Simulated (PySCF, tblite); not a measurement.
# C₇H₁₄AlCl: geometry, infrared bands and NMR shifts

Aim: predict the infrared bands and NMR shifts of C₇H₁₄AlCl (`CCC/C=C(\C)[CH2][AlH][Cl]`).

Programs: tblite 0.8.0 and PySCF 2.14.0, with density-fitted response routines of our own. Each step states its level of theory. These are calculated values for one molecule in the gas phase, unless marked as measured. Atoms are numbered from 0 throughout.

**1. The molecule as given**

23 atoms, charge 0, multiplicity 1; geometry from: force field or distance geometry start.

Bonds of the start (Å): C0–C1 1.47, C1–C2 1.54, C2–C3 1.46, C3–C4 1.33, C4–C5 1.46, C4–C6 1.51, C6–Al7 1.99, Al7–Cl8 2.20, C0–H9 1.14, C0–H10 1.11, C0–H11 1.09, C1–H12 1.13, C1–H13 1.13, C2–H14 1.14, C2–H15 1.09, C3–H16 1.10, C5–H17 1.12, C5–H18 1.13, C5–H19 1.08, C6–H20 1.10, C6–H21 1.12, Al7–H22 1.59.

**2. Geometry optimisation with GFN2-xTB**

Job settings and geometry (Å):

```
{"job": {"kind": "relax", "xc": "GFN2-xTB", "basis": "xTB"}, "charge": 0, "multiplicity": 1}
C     -2.814500     1.221100     0.497000
C     -2.348100    -0.170200     0.600800
C     -1.426600    -0.631700    -0.537300
C     -0.222900     0.189900    -0.667400
C      1.020900    -0.277300    -0.553700
C      1.383400    -1.676400    -0.320200
C      2.129400     0.730900    -0.717500
Al     3.308400     0.871700     0.874200
Cl     4.055200    -0.981600     1.785700
H     -3.273100     1.558500     1.481400
H     -3.597300     1.285000    -0.285900
H     -2.053800     1.964900     0.253300
H     -1.939400    -0.471800     1.607600
H     -3.248200    -0.832400     0.469900
H     -2.109400    -0.521000    -1.439600
H     -1.305100    -1.696300    -0.351200
H     -0.353100     1.265100    -0.840900
H      1.848600    -1.846200     0.689600
H      2.197700    -2.008800    -1.023300
H      0.610100    -2.420400    -0.419700
H      1.754200     1.744700    -0.941800
H      2.714800     0.423200    -1.623400
H      3.663800     2.305900     1.472400
```

Run with:

```
$ OMP_NUM_THREADS=1 python probes_run.py task.json out
```

One launch serves the whole session: the jobs run in the order shown.

The log of the run:

```text
step      E/eV     max force
  0    -755.43545    2.566
  1    -755.78963    1.518
  2    -755.90224    1.085
  3    -755.98514    0.695
  4    -756.03150    0.749
  5    -756.07286    0.535
  6    -756.10395    0.425
  7    -756.12356    0.342
  8    -756.13864    0.366
  9    -756.15036    0.319
 10    -756.16151    0.248
 11    -756.16996    0.203
 12    -756.17724    0.189
 13    -756.18524    0.191
 14    -756.19280    0.181
 15    -756.19852    0.171
 16    -756.20298    0.167
 17    -756.20698    0.142
 18    -756.21082    0.154
 19    -756.21427    0.129
 20    -756.21720    0.140
 21    -756.22002    0.131
 22    -756.22280    0.128
 23    -756.22507    0.090
 24    -756.22678    0.097
 25    -756.22834    0.087
 26    -756.23007    0.113
 27    -756.23200    0.102
 28    -756.23385    0.109
 29    -756.23547    0.107
 30    -756.23687    0.086
 31    -756.23807    0.091
 32    -756.23915    0.083
 33    -756.24017    0.092
 34    -756.24111    0.060
 35    -756.24188    0.057
 36    -756.24249    0.049
 37    -756.24302    0.069
 38    -756.24352    0.060
 39    -756.24397    0.043
 40    -756.24437    0.044
 41    -756.24478    0.058
 42    -756.24523    0.058
 43    -756.24568    0.044
 44    -756.24603    0.037
 45    -756.24630    0.028
 46    -756.24655    0.037
 47    -756.24677    0.036
 48    -756.24695    0.027
 49    -756.24711    0.023
 50    -756.24731    0.041
 51    -756.24763    0.053
 52    -756.24808    0.052
 53    -756.24867    0.058
 54    -756.24937    0.064
 55    -756.25029    0.078
 56    -756.25155    0.097
 57    -756.25301    0.078
 58    -756.25438    0.082
 59    -756.25553    0.078
 60    -756.25660    0.073
 61    -756.25770    0.071
 62    -756.25858    0.054
 63    -756.25918    0.050
 64    -756.25964    0.070
 65    -756.26030    0.080
 66    -756.26148    0.062
 67    -756.26251    0.068
 68    -756.26360    0.089
 69    -756.26478    0.082
 70    -756.26653    0.091
 71    -756.26873    0.101
 72    -756.27101    0.111
 73    -756.27291    0.134
 74    -756.26931    0.241
 75    -756.27570    0.114
 76    -756.27696    0.105
 77    -756.28060    0.097
 78    -756.28156    0.085
 79    -756.28424    0.103
 80    -756.28601    0.119
 81    -756.28794    0.121
 82    -756.28978    0.105
 83    -756.29257    0.116
 84    -756.29468    0.167
 85    -756.29761    0.131
 86    -756.30110    0.097
 87    -756.30390    0.118
 88    -756.30730    0.136
 89    -756.31068    0.144
 90    -756.31343    0.132
 91    -756.31612    0.115
 92    -756.31857    0.104
 93    -756.32143    0.097
 94    -756.32249    0.080
 95    -756.32383    0.063
 96    -756.32493    0.069
 97    -756.32595    0.061
 98    -756.32657    0.046
 99    -756.32705    0.044
100    -756.32752    0.041
101    -756.32804    0.051
102    -756.32844    0.069
103    -756.32886    0.053
104    -756.32958    0.044
105    -756.33022    0.050
106    -756.33097    0.056
107    -756.33155    0.060
108    -756.33199    0.049
109    -756.33230    0.040
110    -756.33251    0.032
111    -756.33268    0.028
112    -756.33284    0.026
113    -756.33298    0.023
114    -756.33311    0.023
115    -756.33324    0.031
116    -756.33339    0.029
117    -756.33356    0.027
118    -756.33369    0.027
119    -756.33383    0.025
120    -756.33402    0.031
121    -756.33420    0.027
122    -756.33436    0.027
123    -756.33452    0.029
124    -756.33473    0.032
125    -756.33503    0.038
126    -756.33542    0.054
127    -756.33594    0.067
128    -756.33672    0.072
129    -756.33798    0.080
130    -756.33997    0.110
131    -756.34266    0.113
132    -756.34562    0.116
133    -756.34778    0.128
134    -756.34365    0.300
135    -756.35001    0.085
136    -756.35085    0.087
137    -756.35215    0.073
138    -756.35343    0.059
139    -756.35395    0.065
140    -756.35471    0.046
141    -756.35528    0.042
142    -756.35574    0.062
143    -756.35609    0.067
144    -756.35652    0.058
145    -756.35694    0.051
146    -756.35740    0.040
147    -756.35776    0.055
148    -756.35817    0.043
149    -756.35860    0.045
150    -756.35897    0.046
151    -756.35940    0.053
152    -756.35987    0.057
153    -756.36039    0.069
154    -756.36094    0.063
155    -756.36148    0.058
156    -756.36213    0.064
157    -756.36274    0.058
158    -756.36338    0.048
159    -756.36417    0.067
160    -756.36504    0.080
161    -756.36583    0.060
162    -756.36638    0.071
163    -756.36683    0.049
164    -756.36726    0.047
165    -756.36772    0.038
166    -756.36808    0.033
167    -756.36848    0.032
168    -756.36869    0.029
169    -756.36882    0.033
170    -756.36893    0.030
171    -756.36908    0.029
172    -756.36922    0.025
173    -756.36937    0.026
174    -756.36956    0.027
175    -756.36980    0.030
176    -756.37011    0.035
177    -756.37053    0.037
178    -756.37103    0.040
179    -756.37156    0.039
180    -756.37203    0.044
181    -756.37238    0.042
182    -756.37267    0.043
183    -756.37300    0.038
184    -756.37335    0.029
185    -756.37367    0.029
186    -756.37389    0.036
187    -756.37407    0.034
188    -756.37422    0.028
189    -756.37441    0.025
190    -756.37464    0.024
191    -756.37489    0.039
192    -756.37513    0.042
193    -756.37537    0.031
194    -756.37563    0.034
195    -756.37591    0.035
196    -756.37616    0.037
197    -756.37635    0.035
198    -756.37649    0.026
199    -756.37661    0.022
200    -756.37670    0.018
201    -756.37678    0.015
202    -756.37685    0.012
203    -756.37691    0.010
204    -756.37695    0.011
205    -756.37699    0.012
206    -756.37702    0.015
207    -756.37706    0.012
208    -756.37709    0.013
209    -756.37712    0.010
210    -756.37714    0.012
211    -756.37716    0.012
212    -756.37719    0.013
213    -756.37722    0.015
214    -756.37725    0.014
215    -756.37727    0.011
216    -756.37729    0.008
```

Hardware: 1 thread of Arm Neoverse N1, shared host.

Along the way: (not every step is listed)

```csv
step,energy from step 0 (eV),largest force (eV/Å)
0,0.0000,2.5655
1,-0.3542,1.5181
2,-0.4668,1.0853
3,-0.5497,0.6948
4,-0.5961,0.7493
5,-0.6374,0.5351
6,-0.6685,0.4247
7,-0.6881,0.3422
8,-0.7032,0.3658
28,-0.7984,0.1093
48,-0.8115,0.0269
68,-0.8282,0.0891
88,-0.8719,0.1363
108,-0.8965,0.0493
128,-0.9013,0.0722
148,-0.9227,0.0426
168,-0.9332,0.0294
188,-0.9388,0.0282
208,-0.9416,0.0130
211,-0.9417,0.0117
212,-0.9417,0.0132
213,-0.9418,0.0154
214,-0.9418,0.0139
215,-0.9418,0.0107
216,-0.9418,0.0084
```

Distances of close pairs at the start and the end, largest changes first:

```csv
bond,before (Å),after (Å),change (Å)
Al7–Cl8,2.196,2.028,-0.169
Al7–H22,1.594,1.540,-0.055
C0–C1,1.471,1.523,+0.052
C0–H9,1.137,1.088,-0.050
C2–H14,1.137,1.092,-0.045
C2–C3,1.463,1.501,+0.037
C1–H12,1.128,1.092,-0.036
C5–H18,1.126,1.090,-0.036
```

The end geometry stands in the next job.

**3. Infrared spectrum with GFN2-xTB**

Job settings and geometry (Å):

```
{"job": {"kind": "ir", "xc": "GFN2-xTB", "basis": "xTB"}, "charge": 0, "multiplicity": 1}
C     -2.287924     1.225252     0.884605
C     -2.100517    -0.250430     0.558520
C     -1.567985    -0.467141    -0.865533
C     -0.222504     0.168204    -1.059532
C      0.959973    -0.367297    -0.760949
C      1.148742    -1.727039    -0.160092
C      2.241269     0.387919    -0.932315
Al     2.641110     0.930637     0.956882
Cl     4.419243     1.556012     1.703945
H     -2.705838     1.343357     1.881729
H     -2.963556     1.693312     0.171413
H     -1.331572     1.742447     0.850808
H     -1.398557    -0.685908     1.272202
H     -3.055806    -0.771349     0.661402
H     -2.275248    -0.031324    -1.574783
H     -1.519005    -1.539386    -1.066438
H     -0.238519     1.169470    -1.471590
H      1.771702    -1.624661     0.739519
H      1.676807    -2.382297    -0.853330
H      0.211876    -2.195796     0.120581
H      2.113425     1.218763    -1.634900
H      3.019509    -0.262821    -1.354282
H      1.458621     0.897058     1.942216
```

The log of the run:

```text
mode    cm-1     km/mol
  1      21.5      0.07
  2      34.6      0.04
  3      52.1      0.26
  4      79.2      0.12
  5     102.2      1.06
  6     117.2      3.51
  7     140.9      2.95
  8     146.9      1.21
  9     235.6      0.05
 10     271.4      0.19
 11     320.3      3.84
 12     377.2      1.89
 13     396.1     32.35
 14     417.0      3.59
 15     472.4      0.72
 16     522.2     21.05
 17     547.5      2.56
 18     601.1    113.87
 19     639.6    125.38
 20     664.8    312.94
 21     777.6      8.30
 22     829.0     12.65
 23     846.3     13.66
 24     920.0      1.68
 25     924.6      2.58
 26     983.2      5.14
 27    1008.8      9.75
 28    1029.2      8.52
 29    1071.7      0.59
 30    1088.9     33.28
 31    1097.3      6.48
 32    1114.9      0.16
 33    1152.5     17.85
 34    1196.2     16.35
 35    1229.5     12.95
 36    1256.9      1.15
 37    1318.3      0.67
 38    1340.4      4.19
 39    1348.9      0.40
 40    1394.7      7.06
 41    1412.5      3.11
 42    1436.0      2.61
 43    1464.6      1.17
 44    1476.6      2.88
 45    1486.3      0.04
 46    1498.0      1.38
 47    1505.4      0.25
 48    1507.0      0.95
 49    1712.6      5.13
 50    1804.7    220.44
 51    2871.2     20.12
 52    2881.9    102.71
 53    2919.0     15.40
 54    2961.8     44.93
 55    2964.8     26.86
 56    2980.5     62.29
 57    2985.6     46.67
 58    2995.0     28.39
 59    3027.7     50.68
 60    3031.2     49.45
 61    3037.3     27.62
 62    3045.8     62.32
 63    3069.5     19.17
```

The strongest bands and the atoms that carry them (share of the mass-weighted mode):

```csv
cm⁻¹,km/mol,atoms
601,113.9,"H22 25 %, C6 22 %, H20 20 %, H21 18 %"
640,125.4,"H22 53 %, C6 25 %, H21 12 %"
665,312.9,"Al7 48 %, C6 18 %, H22 14 %"
1805,220.4,H22 96 %
2882,102.7,"H17 82 %, H21 11 %"
2980,62.3,"H15 44 %, H14 36 %"
3028,50.7,H10 85 %
3046,62.3,H16 90 %
```

**4. NMR shieldings: PBE0/pcSseg-1**

The job, as its differences from that of step 3:

```diff
@@ -1,2 +1,2 @@
-{"job": {"kind": "ir", "xc": "GFN2-xTB", "basis": "xTB"}, "charge": 0, "multiplicity": 1}
+{"job": {"kind": "nmr", "xc": "PBE0", "basis": "pcSseg-1"}, "charge": 0, "multiplicity": 1}
 C     -2.287924     1.225252     0.884605
```

Level: GIAO PBE0/pcSseg-1 NMR shielding, non-relativistic, gas phase.

The log of the run:

```text
coarse grid: 19536 points
cycle   1  E = -977.0445953886  dE =  7.750e-01  |g| = 5.452e-01  |ddm| = 4.211e+00
cycle   2  E = -977.0260141653  dE =  1.858e-02  |g| = 6.189e-01  |ddm| = 1.235e+00
cycle   3  E = -977.1291877685  dE = -1.032e-01  |g| = 5.299e-02  |ddm| = 7.206e-01
cycle   4  E = -977.1295890272  dE = -4.013e-04  |g| = 3.716e-02  |ddm| = 9.535e-02
cycle   5  E = -977.1299104967  dE = -3.215e-04  |g| = 1.038e-02  |ddm| = 4.202e-02
cycle   6  E = -977.1299359218  dE = -2.543e-05  |g| = 3.099e-03  |ddm| = 1.244e-02
cycle   7  E = -977.1299381503  dE = -2.228e-06  |g| = 5.114e-04  |ddm| = 3.368e-03
final grid: 177304 points
cycle   8  E = -977.1822553225  dE = -7.188e-05  |g| = 9.622e-03  |ddm| = 4.551e-02
cycle   9  E = -977.1822480496  dE =  7.273e-06  |g| = 1.084e-02  |ddm| = 1.885e-02
cycle  10  E = -977.1822788424  dE = -3.079e-05  |g| = 6.711e-04  |ddm| = 1.055e-02
cycle  11  E = -977.1822789207  dE = -7.832e-08  |g| = 2.559e-04  |ddm| = 9.685e-04
cycle  12  E = -977.1822789339  dE = -1.314e-08  |g| = 1.179e-04  |ddm| = 3.338e-04
cycle  13  E = -977.1822789371  dE = -3.235e-09  |g| = 3.187e-05  |ddm| = 1.314e-04
cycle  14  E = -977.1822789374  dE = -2.588e-10  |g| = 5.861e-06  |ddm| = 3.614e-05
converged SCF energy = -977.1822789374

GIAO shielding tensors (ppm)
atom      isotropic    diamagn.    paramagn.     s11        s22        s33       span
  0 C      171.775     248.219     -76.445    158.766    171.660    184.898     26.132
  1 C      157.507     248.213     -90.706    145.913    156.445    170.164     24.251
  2 C      153.933     249.582     -95.649    140.467    154.546    166.787     26.319
  3 C       54.198     257.134    -202.936    -55.698     74.325    143.967    199.666
  4 C       46.727     264.549    -217.822    -63.335     45.058    158.458    221.792
  5 C      162.523     249.073     -86.549    145.294    160.466    181.810     36.517
  6 C      153.715     251.730     -98.015    133.416    143.219    184.510     51.094
  7 Al     325.749     795.068    -469.319    258.568    348.472    370.208    111.640
  8 Cl     855.255    1148.401    -293.147    662.533    943.247    959.984    297.451
  9 H       30.677      28.773       1.904     26.396     27.638     37.997     11.601
 10 H       31.092      29.957       1.135     27.333     28.575     37.368     10.035
 11 H       30.436      32.216      -1.780     25.342     31.012     34.956      9.614
 12 H       30.453      33.248      -2.794     26.502     30.301     34.557      8.055
 13 H       30.182      30.235      -0.053     25.155     28.518     36.874     11.719
 14 H       30.003      31.829      -1.827     26.205     28.271     35.532      9.327
 15 H       29.153      32.776      -3.623     24.661     28.919     33.878      9.217
 16 H       25.839      35.863     -10.024     22.379     25.342     29.795      7.416
 17 H       31.067      31.932      -0.865     27.856     30.242     35.102      7.246
 18 H       29.925      29.564       0.361     26.304     27.023     36.448     10.144
 19 H       29.294      32.765      -3.471     24.050     30.068     33.764      9.713
 20 H       29.830      31.280      -1.450     25.519     29.164     34.808      9.289
 21 H       30.143      30.169      -0.026     26.695     28.649     35.085      8.390
 22 H       27.126      30.403      -3.277     22.888     26.932     31.558      8.670
```

Wall time 1.7 min (1 thread of Arm Neoverse N1, shared host); peak memory 1.1 GiB.

Shifts follow as δ = σ(reference) − σ, with reference shieldings (ppm) from runs at the same level and on the same kind of geometry: ¹H TMS 31.72, ¹³C TMS 186.9, ²⁷Al AlH4- 490.0, ³⁵Cl HCl 950. The references are single molecules in the gas phase. Shifts against hydride references such as AlH4− lie on their own scale. Atoms listed in one row are averaged.

```csv
atoms,environment,σ (ppm),δ (ppm)
C4,fully substituted alkene carbon,46.7,140.2
C3,alkene CH,54.2,132.7
C6,allylic sp3 CH2 bonded to Al,153.7,33.2
C2,allylic sp3 CH2,153.9,33.0
C1,sp3 CH2,157.5,29.4
C5,allylic methyl carbon,162.5,24.4
C0,methyl carbon,171.8,15.2
H16,hydrogen on an alkene CH,25.84,5.88
H22,"hydrogen on an aluminium bonded to C, Cl",27.13,4.59
"H14, H15",hydrogen on an allylic sp3 CH2,29.58,2.14
"H20, H21",hydrogen on an allylic sp3 CH2 bonded to Al,29.99,1.73
"H17, H18, H19",hydrogen on an allylic methyl carbon,30.10,1.62
"H12, H13",hydrogen on an sp3 CH2,30.32,1.40
"H9, H10, H11",hydrogen on a methyl carbon,30.74,0.98
Al7,"aluminium bonded to C, Cl, H",325.7,164.2
Cl8,chlorine bonded to Al,855,95
```

The run also stored atomic charges by several schemes (e):

```csv
atoms,Mulliken,IAO,Hirshfeld,ESP fit
C0,-0.28,-0.42,-0.12,-0.31
C1,-0.26,-0.24,-0.06,0.29
C2,-0.18,-0.26,-0.07,-0.28
C3,-0.11,-0.18,-0.06,-0.42
C4,-0.38,0.02,0.00,0.41
C5,-0.15,-0.41,-0.11,-0.44
C6,-0.49,-0.61,-0.21,-0.72
Al7,0.85,0.86,0.50,0.84
Cl8,-0.34,-0.34,-0.20,-0.33
```

Mayer bond orders: C0–C1 1.05, C1–C2 1.02, C2–C3 1.06, C3–C4 1.84, C4–C5 1.06, C4–C6 1.02, C6–Al7 0.82, Al7–Cl8 1.04.

**5. Outcome**

| quantity | value |
| --- | --- |
| strongest single infrared mode (GFN2-xTB) | 665 cm⁻¹, 313 km/mol |
| zero-point energy (GFN2-xTB) | 117.5 kcal/mol |
| ¹³C shifts against TMS (PBE0/pcSseg-1) | 140.2, 132.7, 33.2, 33.0, 29.4, 24.4, 15.2 ppm |
| ¹H shifts against TMS (PBE0/pcSseg-1, means over atoms taken as alike) | 5.88, 4.59, 2.14, 1.73, 1.62, 1.40, 0.98 ppm |
| ²⁷Al shifts against AlH4- (PBE0/pcSseg-1) | 164.2 ppm |
| ³⁵Cl shifts against HCl (PBE0/pcSseg-1) | 95 ppm |

**Reading.** Relaxing lowered the energy by 0.942 eV in 216 steps; the close pair that moved most is Al7–Cl8, from 2.196 to 2.028 Å. No mode is imaginary among the 63: a minimum at this level. The strongest single mode, at 665 cm⁻¹, has its largest shares on Al7, C6 and H22 (the list is cut at 3 atoms). GFN2-xTB is a fitted tight-binding method: band positions and strengths are rough. Its intensities can rank the bands wrongly. H16 (hydrogen on an alkene CH) lies farthest downfield among hydrogen, at 5.88 ppm; a vinylic proton, deshielded by the sp2 carbon and the C=C anisotropy. At PBE0/pcSseg-1: Shielding is most anisotropic at Cl8 (span 297 ppm, paramagnetic term -293 ppm).
